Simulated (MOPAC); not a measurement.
# TaNH2OF2 (SMILES [NH]=[Ta]([OH])([F])[F]): PM6

What is the vertical ionisation energy of TaNH2OF2 at PM6? 

Program for the calculation: MOPAC 23.2.5.

**1. The system as given**

TaNH2OF2 has 7 atoms, charge 0, and is taken as a singlet. SMILES: `[NH]=[Ta]([OH])([F])[F]`. The shape was relaxed beforehand at PM6. This is one conformer, not always the lowest.

Bond lengths: N1–Ta2 1.604 Å, Ta2–O3 1.854 Å, Ta2–F4 1.912 Å, Ta2–F5 1.912 Å, N1–H6 1.086 Å, O3–H7 0.900 Å. Angles: N1–Ta2–O3 98.0°, N1–Ta2–F4 99.8°, N1–Ta2–F5 99.8°, O3–Ta2–F4 119.4°, O3–Ta2–F5 119.4°, F4–Ta2–F5 113.6°, Ta2–N1–H6 110.4°, Ta2–O3–H7 169.8°.

**2. Vibrational wavenumbers at PM6**

input.mop reads:

```
force thermo(200,600,200) pm6 aux(precision=6) threads=1
PM6 frequencies

N -0.627169 1 0.817469 1 0.564362 1
Ta -0.007787 1 -0.193047 1 -0.516857 1
O 1.259689 1 -0.993921 1 0.573893 1
F -1.583485 1 -1.164173 1 -0.995276 1
F 0.554071 1 1.058379 1 -1.848417 1
H -1.419902 1 1.409535 1 0.117721 1
H 1.818414 1 -1.284617 1 1.217168 1
```

Run with:

```console
$ mopac input.mop
```

input.out:

```text
MOPAC v23.2.5
PM6 CALCULATION RESULTS

 *  PM6        - The PM6 Hamiltonian to be used
 *  FORCE      - FORCE CALCULATION SPECIFIED
 *  THREADS=1  - MULTI-THREADING NOT USED
 *  AUX        - OUTPUT AUXILIARY INFORMATION
 *  THERMO     - THERMODYNAMIC QUANTITIES TO BE CALCULATED
force thermo(200,600,200) pm6 aux(precision=6) threads=1
 PM6 frequencies

   ATOM   CHEMICAL          X               Y               Z
  NUMBER   SYMBOL      (ANGSTROMS)     (ANGSTROMS)     (ANGSTROMS)

     1       N         -0.62716900  *   0.81746900  *   0.56436200  *
     2      Ta         -0.00778700  *  -0.19304700  *  -0.51685700  *
     3       O          1.25968900  *  -0.99392100  *   0.57389300  *
     4       F         -1.58348500  *  -1.16417300  *  -0.99527600  *
     5       F          0.55407100  *   1.05837900  *  -1.84841700  *
     6       H         -1.41990200  *   1.40953500  *   0.11772100  *
     7       H          1.81841400  *  -1.28461700  *   1.21716800  *

          CARTESIAN COORDINATES

    NO.       ATOM           X           Y           Z

     1         N         -0.6272      0.8175      0.5644
     2        Ta         -0.0078     -0.1930     -0.5169
     3         O          1.2597     -0.9939      0.5739
     4         F         -1.5835     -1.1642     -0.9953
     5         F          0.5541      1.0584     -1.8484
     6         H         -1.4199      1.4095      0.1177
     7         H          1.8184     -1.2846      1.2172

           Empirical Formula: H2 N O Ta F2  =     7 atoms

      MOLECULAR POINT GROUP   :   Cs

      RHF CALCULATION, NO. OF DOUBLY OCCUPIED LEVELS = 16

          HEAT OF FORMATION =    -276.533157 KCALS/MOLE

          CARTESIAN COORDINATE DERIVATIVES

   NUMBER  ATOM         X            Y            Z

     1       N     -0.003154    -0.008614     0.009080
     2      Ta      0.001787     0.002258     0.004520
     3       O     -0.000116    -0.007287    -0.002195
     4       F     -0.001934     0.003916    -0.004851
     5       F      0.002758    -0.000008    -0.001343
     6       H      0.002133     0.010253    -0.004902
     7       H     -0.001475    -0.000518    -0.000309

 DIPOLE           X         Y         Z       TOTAL
 POINT-CHG.    -3.170     2.841    -0.002     4.257
 HYBRID         0.729    -0.340    -0.000     0.805
 SUM           -2.440     2.501    -0.002     3.494

          GRADIENT NORM =   0.02101

          MOLECULAR WEIGHT =  250.97

          ROTATIONAL CONSTANTS IN CM(-1)

          A =    0.11865058   B =    0.11637030   C =    0.08545658

           PRINCIPAL MOMENTS OF INERTIA IN UNITS OF 10**(-40)*GRAM-CM**2

          A =      235.9260   B =      240.5489   C =      327.5670

          ORIENTATION OF MOLECULE IN FORCE CALCULATION

    NO.       ATOM         X         Y         Z

     1          N      -1.5735    0.0267   -0.0000
     2         Ta       0.0308    0.0267   -0.0000
     3          O       0.2894    1.8626   -0.0000
     4          F       0.3565   -0.9677    1.6000
     5          F       0.3568   -0.9684   -1.5995
     6          H      -1.9515   -0.9910   -0.0006
     7          H       0.2547    2.7622   -0.0001

    FIRST DERIVATIVES WILL BE USED IN THE CALCULATION OF SECOND DERIVATIVES

          ESTIMATED TIME TO COMPLETE CALCULATION =        0.33 SECONDS

    FOR POINT-GROUP Cs   THERE ARE   2 UNIQUE SYMMETRY FUNCTIONS.

 STEP:   1 TIME =     0.01 SECS, INTEGRAL =      0.01 TIME LEFT: 172799.98
 STEP:   2 TIME =     0.00 SECS, INTEGRAL =      0.01 TIME LEFT: 172799.98
 STEP:   3 TIME =     0.01 SECS, INTEGRAL =      0.02 TIME LEFT: 172799.98
 STEP:   4 TIME =     0.01 SECS, INTEGRAL =      0.02 TIME LEFT: 172799.97
 STEP:   5 TIME =     0.00 SECS, INTEGRAL =      0.02 TIME LEFT: 172799.97
 STEP:   6 TIME =     0.01 SECS, INTEGRAL =      0.03 TIME LEFT: 172799.96
 STEP:   7 TIME =     0.01 SECS, INTEGRAL =      0.04 TIME LEFT: 172799.95
 STEP:   8 TIME =     0.00 SECS, INTEGRAL =      0.04 TIME LEFT: 172799.95
 STEP:   9 TIME =     0.01 SECS, INTEGRAL =      0.05 TIME LEFT: 172799.95
 STEP:  10 TIME =     0.01 SECS, INTEGRAL =      0.05 TIME LEFT: 172799.94
 STEP:  11 TIME =     0.00 SECS, INTEGRAL =      0.05 TIME LEFT: 172799.94
 STEP:  12 TIME =     0.01 SECS, INTEGRAL =      0.06 TIME LEFT: 172799.93
 STEP:  13                       INTEGRAL =      0.06 TIME LEFT: 172799.93
 STEP:  14                       INTEGRAL =      0.06 TIME LEFT: 172799.93
 STEP:  15                       INTEGRAL =      0.06 TIME LEFT: 172799.93
 STEP:  16 TIME =     0.01 SECS, INTEGRAL =      0.07 TIME LEFT: 172799.92
 STEP:  17 TIME =     0.00 SECS, INTEGRAL =      0.07 TIME LEFT: 172799.92
 STEP:  18 TIME =     0.01 SECS, INTEGRAL =      0.08 TIME LEFT: 172799.91
 STEP:  19 TIME =     0.01 SECS, INTEGRAL =      0.09 TIME LEFT: 172799.91
 STEP:  20 TIME =     0.00 SECS, INTEGRAL =      0.09 TIME LEFT: 172799.91
 STEP:  21 TIME =     0.01 SECS, INTEGRAL =      0.09 TIME LEFT: 172799.90

(To convert to Hartree/Bohr^2, multiply by (10^(-21) x N x a0^2)/(4.184 x 627.51) =  0.0642)

           FORCE MATRIX IN MILLIDYNES/ANGSTROM

                  N  1      Ta  2       O  3       F  4       F  5       H  6
 ------------------------------------------------------------------------------
     N    1   8.672162
    Ta    2   6.856110  14.081244
     O    3   0.860480   4.812116   7.668510
     F    4   0.736714   4.138421   0.302716   4.489775
     F    5   0.736545   4.137885   0.302664   0.201815   4.489775
     H    6   3.127577   1.198463   0.132241   0.064139   0.064265   3.979271
     H    7   0.180679   0.839698   2.667990   0.022121   0.022102   0.068726

                  H  7
 ------------------
     H    7   3.367501

          HEAT OF FORMATION =    -276.533157 KCALS/MOLE

          ZERO POINT ENERGY      16.720 KCAL/MOL

           NORMAL COORDINATE ANALYSIS (Total motion = 1 Angstrom)

   Root No.       1         2         3         4         5         6         7         8

                 1 A"      1 A'      2 A'      2 A"      3 A'      3 A"      4 A'      4 A"

                  84.7     124.8     170.0     283.2     312.8     428.7     575.6     626.2

           1   -0.0000    0.0107   -0.0533   -0.0000   -0.0011    0.0000    0.0185    0.0000
           2   -0.0001   -0.0015    0.0182   -0.0006    0.2200    0.0001    0.0167    0.0000
           3    0.0377    0.0001    0.0000    0.3908    0.0003   -0.0368    0.0000   -0.0087
           4    0.0000    0.0129   -0.0485    0.0000    0.0027    0.0000   -0.0023   -0.0000
[... 15 lines of this table left out ...]
          20   -0.0006   -0.0687   -0.0401   -0.0001   -0.0118   -0.0002    0.0014   -0.0017
          21    0.2998   -0.0002    0.0001    0.0192    0.0000    0.0848   -0.0000    0.8655

   Root No.       9        10        11        12        13        14        15

                 5 A'      5 A"      6 A'      7 A'      8 A'      9 A'     10 A'

                 653.0     666.6     777.6     890.9    1034.8    2428.0    2638.8

           1   -0.0541    0.0000    0.0908    0.0808    0.2816    0.0001   -0.0200
           2   -0.0228    0.0000   -0.0061    0.0619   -0.0541    0.0008   -0.0492
           3    0.0000   -0.0425    0.0000    0.0001   -0.0001    0.0000   -0.0001
           4    0.0182   -0.0000   -0.0131   -0.0086   -0.0178    0.0001   -0.0010
[... 15 lines of this table left out ...]
          20   -0.0331    0.0002    0.3651   -0.0223   -0.0460    0.9209   -0.0228
          21    0.0005   -0.0875    0.0004    0.0000    0.0000    0.0018   -0.0000

           MASS-WEIGHTED COORDINATE ANALYSIS (NORMAL COORDINATES)

   Root No.       1         2         3         4         5         6         7         8

                 1 A"      1 A'      2 A'      2 A"      3 A'      3 A"      4 A'      4 A"

                  84.7     124.8     170.0     283.2     312.8     428.7     575.6     626.2

           1   -0.0000    0.0164   -0.1299   -0.0000   -0.0037    0.0000    0.0917    0.0000
           2   -0.0003   -0.0023    0.0444   -0.0011    0.7353    0.0004    0.0829    0.0000
           3    0.1239    0.0001    0.0000    0.8063    0.0010   -0.1645    0.0001   -0.0349
           4    0.0000    0.0712   -0.4254    0.0000    0.0325    0.0000   -0.0401   -0.0000
[... 15 lines of this table left out ...]
          20   -0.0005   -0.0282   -0.0262   -0.0000   -0.0106   -0.0002    0.0019   -0.0019
          21    0.2645   -0.0001    0.0001    0.0106    0.0000    0.1016   -0.0000    0.9349

   Root No.       9        10        11        12        13        14        15

                 5 A'      5 A"      6 A'      7 A'      8 A'      9 A'     10 A'

                 653.0     666.6     777.6     890.9    1034.8    2428.0    2638.8

           1   -0.1219    0.0000    0.1791    0.3869    0.8460    0.0005   -0.0794
           2   -0.0515    0.0000   -0.0121    0.2966   -0.1625    0.0032   -0.1951
           3    0.0000   -0.0801    0.0001    0.0005   -0.0003    0.0000   -0.0004
           4    0.1472   -0.0000   -0.0928   -0.1479   -0.1925    0.0011   -0.0149
[... 15 lines of this table left out ...]
          20   -0.0200    0.0001    0.1931   -0.0286   -0.0371    0.9765   -0.0243
          21    0.0003   -0.0443    0.0002    0.0000    0.0000    0.0019   -0.0000

          DESCRIPTION OF VIBRATIONS

 VIBRATION          1    1A"         ATOM PAIR     ENERGY CONTRIBUTION    RADIAL
 FREQUENCY            84.68         Ta2 -- O 3         +47.0% (234.4%)      0.0%
 TRANSITION DIPOLE   0.6517         Ta2 -- H 6         +12.0% (118.4%)      0.0%
 TRAVEL (Ang.)       0.3573         N 1 -- H 6         +11.7% (116.9%)      0.0%
 REDUCED MASS        6.2375         O 3 -- H 7          +8.8% (101.4%)      0.0%
 EFFECTIVE MASS    151.5722
 FORCE CONSTANT      0.0264

 VIBRATION          2    1A'         ATOM PAIR     ENERGY CONTRIBUTION    RADIAL
 FREQUENCY           124.76         Ta2 -- F 4         +23.2% ( 93.0%)      0.9%
 TRANSITION DIPOLE   0.8118         Ta2 -- F 5         +23.2% ( 93.0%)      0.9%
 TRAVEL (Ang.)       0.2448         Ta2 -- O 3         +14.5% ( 73.4%)     85.0%
 REDUCED MASS        9.0183         O 3 -- H 7         +13.7% ( 71.3%)     89.9%
 EFFECTIVE MASS     75.0176         Ta2 -- H 6         +12.4% ( 68.1%)      3.7%
 FORCE CONSTANT      0.0827         N 1 -- Ta2         +12.1% ( 67.2%)      3.6%

 VIBRATION          3    2A'         ATOM PAIR     ENERGY CONTRIBUTION    RADIAL
 FREQUENCY           170.00         Ta2 -- O 3         +29.1% (116.6%)      0.5%
 TRANSITION DIPOLE   0.8128         Ta2 -- F 5         +18.2% ( 92.2%)      0.0%
 TRAVEL (Ang.)       0.2017         Ta2 -- F 4         +18.2% ( 92.2%)      0.0%
 REDUCED MASS        9.7524         N 1 -- H 6         +11.6% ( 73.7%)      0.4%
 EFFECTIVE MASS     89.6421         Ta2 -- H 6         +11.3% ( 72.5%)     94.4%
 FORCE CONSTANT      0.1661

 VIBRATION          4    2A"         ATOM PAIR     ENERGY CONTRIBUTION    RADIAL
 FREQUENCY           283.19         N 1 -- Ta2         +41.1% ( 72.9%)      0.0%
 TRANSITION DIPOLE   0.6469         N 1 -- H 6         +35.7% ( 67.9%)      0.0%
 TRAVEL (Ang.)       0.1829         Ta2 -- F 4          +6.5% ( 29.0%)     17.3%
 REDUCED MASS        7.1155         Ta2 -- F 5          +6.5% ( 29.0%)     17.2%
 EFFECTIVE MASS     22.1425
 FORCE CONSTANT      0.3362

 VIBRATION          5    3A'         ATOM PAIR     ENERGY CONTRIBUTION    RADIAL
 FREQUENCY           312.84         N 1 -- Ta2         +44.9% (156.5%)      0.1%
 TRANSITION DIPOLE   0.3346         Ta2 -- H 6         +39.8% (147.4%)      0.2%
 TRAVEL (Ang.)       0.2024         N 1 -- H 6          +8.5% ( 68.1%)     99.5%
 REDUCED MASS        5.2631         Ta2 -- O 3          +3.0% ( 40.7%)     10.3%
 EFFECTIVE MASS     37.4010
 FORCE CONSTANT      0.3035

 VIBRATION          6    3A"         ATOM PAIR     ENERGY CONTRIBUTION    RADIAL
 FREQUENCY           428.73         N 1 -- H 6         +49.1% ( 93.9%)      0.0%
 TRANSITION DIPOLE   1.0334         Ta2 -- H 6         +47.2% ( 92.0%)      0.0%
 TRAVEL (Ang.)       0.4305         Ta2 -- F 4          +1.0% ( 13.5%)     27.9%
 REDUCED MASS        0.8487         Ta2 -- F 5          +1.0% ( 13.5%)     28.3%
 EFFECTIVE MASS      1.9230
 FORCE CONSTANT      0.0919

 VIBRATION          7    4A'         ATOM PAIR     ENERGY CONTRIBUTION    RADIAL
 FREQUENCY           575.58         O 3 -- H 7         +67.9% ( 99.4%)      0.3%
 TRANSITION DIPOLE   0.7763         N 1 -- H 6         +13.7% ( 44.6%)     28.3%
 TRAVEL (Ang.)       0.3866         Ta2 -- H 6         +11.8% ( 41.4%)     38.4%
 REDUCED MASS        0.7838         N 1 -- Ta2          +2.8% ( 20.2%)     77.7%
 EFFECTIVE MASS      2.9498
 FORCE CONSTANT      0.1530

 VIBRATION          8    4A"         ATOM PAIR     ENERGY CONTRIBUTION    RADIAL
 FREQUENCY           626.15         O 3 -- H 7         +97.7% ( 99.5%)      0.0%
 TRANSITION DIPOLE   0.9221         Ta2 -- O 3          +1.8% ( 13.5%)      0.0%
 TRAVEL (Ang.)       0.3289         Ta2 -- F 4          +0.2% (  4.7%)     90.0%
 REDUCED MASS        0.9958         Ta2 -- F 5          +0.2% (  4.7%)     90.2%
 EFFECTIVE MASS      1.9623
 FORCE CONSTANT      0.2300

 VIBRATION          9    5A'         ATOM PAIR     ENERGY CONTRIBUTION    RADIAL
 FREQUENCY           653.00         Ta2 -- F 5         +42.0% ( 68.2%)     91.2%
 TRANSITION DIPOLE   3.4304         Ta2 -- F 4         +42.0% ( 68.2%)     91.2%
 TRAVEL (Ang.)       0.1142         N 1 -- Ta2          +6.2% ( 26.1%)     78.6%
 REDUCED MASS        7.9185         O 3 -- H 7          +3.9% ( 20.9%)      1.9%
 EFFECTIVE MASS     23.8160
 FORCE CONSTANT      1.9894

 VIBRATION         10    5A"         ATOM PAIR     ENERGY CONTRIBUTION    RADIAL
 FREQUENCY           666.60         Ta2 -- F 4         +46.8% ( 71.1%)     95.9%
 TRANSITION DIPOLE   4.1922         Ta2 -- F 5         +46.7% ( 71.1%)     95.7%
 TRAVEL (Ang.)       0.1019         Ta2 -- H 6          +2.3% ( 15.9%)      0.0%
 REDUCED MASS        9.7475         Ta2 -- O 3          +1.7% ( 13.6%)      0.0%
 EFFECTIVE MASS     29.8253
 FORCE CONSTANT      2.5520

 VIBRATION         11    6A'         ATOM PAIR     ENERGY CONTRIBUTION    RADIAL
 FREQUENCY           777.61         Ta2 -- O 3         +56.0% (112.1%)     99.7%
 TRANSITION DIPOLE   4.2250         O 3 -- H 7         +36.1% ( 90.0%)     95.7%
 TRAVEL (Ang.)       0.0825         N 1 -- Ta2          +3.3% ( 27.3%)     46.4%
 REDUCED MASS       12.7498         N 1 -- H 6          +2.3% ( 22.7%)      5.9%
 EFFECTIVE MASS     26.5834
 FORCE CONSTANT      4.5423

 VIBRATION         12    7A'         ATOM PAIR     ENERGY CONTRIBUTION    RADIAL
 FREQUENCY           890.89         N 1 -- H 6         +44.3% ( 88.8%)     43.6%
 TRANSITION DIPOLE   0.4947         Ta2 -- H 6         +36.1% ( 80.2%)     51.9%
 TRAVEL (Ang.)       0.2394         N 1 -- Ta2         +15.6% ( 52.6%)     68.8%
 REDUCED MASS        1.3211         O 3 -- H 7          +2.4% ( 20.8%)      6.9%
 EFFECTIVE MASS      6.8829
 FORCE CONSTANT      0.6178

 VIBRATION         13    8A'         ATOM PAIR     ENERGY CONTRIBUTION    RADIAL
 FREQUENCY          1034.83         N 1 -- H 6         +49.0% ( 92.4%)      0.1%
 TRANSITION DIPOLE   2.0159         N 1 -- Ta2         +40.8% ( 84.4%)     95.7%
 TRAVEL (Ang.)       0.0900         Ta2 -- H 6          +7.1% ( 35.2%)      3.6%
 REDUCED MASS        8.0534         Ta2 -- O 3          +1.6% ( 16.8%)     53.9%
 EFFECTIVE MASS     14.6790
 FORCE CONSTANT      5.0812

 VIBRATION         14    9A'         ATOM PAIR     ENERGY CONTRIBUTION    RADIAL
 FREQUENCY          2427.99         O 3 -- H 7         +99.2% ( 99.9%)     99.8%
 TRANSITION DIPOLE   1.5419         Ta2 -- O 3          +0.6% (  7.8%)     99.0%
 TRAVEL (Ang.)       0.1710
 REDUCED MASS        0.9496
 EFFECTIVE MASS      1.3376
 FORCE CONSTANT      3.2981

 VIBRATION         15   10A'         ATOM PAIR     ENERGY CONTRIBUTION    RADIAL
 FREQUENCY          2638.82         N 1 -- H 6         +52.1% ( 99.9%)     97.7%
 TRANSITION DIPOLE   1.0037         Ta2 -- H 6         +47.7% ( 95.6%)     72.4%
 TRAVEL (Ang.)       0.1643         N 1 -- Ta2          +0.2% (  5.8%)     10.7%
 REDUCED MASS        0.9460
 EFFECTIVE MASS      1.2848
 FORCE CONSTANT      3.8813

      SYMMETRY NUMBER FOR POINT-GROUP Cs  =  1

          SYSTEM IS A GROUND STATE

 PM6 frequencies

          MOLECULE IS NOT LINEAR

          THERE ARE 15 GENUINE VIBRATIONS IN THIS SYSTEM
          THIS THERMODYNAMICS CALCULATION IS LIMITED TO
          MOLECULES WHICH HAVE NO INTERNAL ROTATIONS

                    CALCULATED THERMODYNAMIC PROPERTIES
                                          *
   TEMP. (K)   PARTITION FUNCTION   H.O.F.    ENTHALPY  HEAT CAPACITY ENTROPY
                                   KCAL/MOL   CAL/MOLE    CAL/K/MOL  CAL/K/MOL

 298.00  VIB.     0.2955D+02                  2472.2059    15.9455    15.0246
         ROT.     0.1538D+06                   888.2803     2.9808    26.7149
         INT.     0.4544D+07                  3360.4862    18.9263    41.7395
         TRA.     0.3844D+28                  1480.4672     4.9680    42.4586
         TOT.                     -276.533    4840.9534    23.8943    84.1980

[... 15 lines of this table left out ...]
         TRA.     0.1098D+29                  2980.8064     4.9680    45.9354
         TOT.                     -268.130   13244.4739    30.5214   103.4045

   *: NOTE: HEATS OF FORMATION ARE RELATIVE TO THE
            ELEMENTS IN THEIR STANDARD STATE AT 298K
              (=  Standard Enthalpy of Formation).

            Hvib:  Zero-point energy is not included.
                   frequencies of less than zero cm-1 are not included.
            Hrot = (3/2)RT
            Htra = (3/2)RT + pV = (5/2)RT

            Heat capacity is Cp, not Cv

           FORCE CONSTANT IN CARTESIAN COORDINATES (Millidynes/A)

    ATOM   CHEMICAL       X               Y               Z
   NUMBER   SYMBOL  FORCE CONSTANT  FORCE CONSTANT  FORCE CONSTANT

      1       N        7.906477        3.463351        0.498887
      2      Ta        8.425305        9.231496        6.488690
      3       O        0.713710        7.525346        0.552438
      4       F        0.453681        1.285030        3.087881
      5       F        0.453777        1.270082        3.102734
      6       H        1.360706        3.015987        0.101301
      7       H        0.201286        3.355044        0.205452

 *                    *
 * JOB ENDED NORMALLY *
 *                    *

 TOTAL JOB TIME:             0.11 SECONDS

 == MOPAC DONE ==
```

It took 0.12 s on 1 thread of Arm Neoverse V1, shared host.

(Continued in part 2 of 2.)
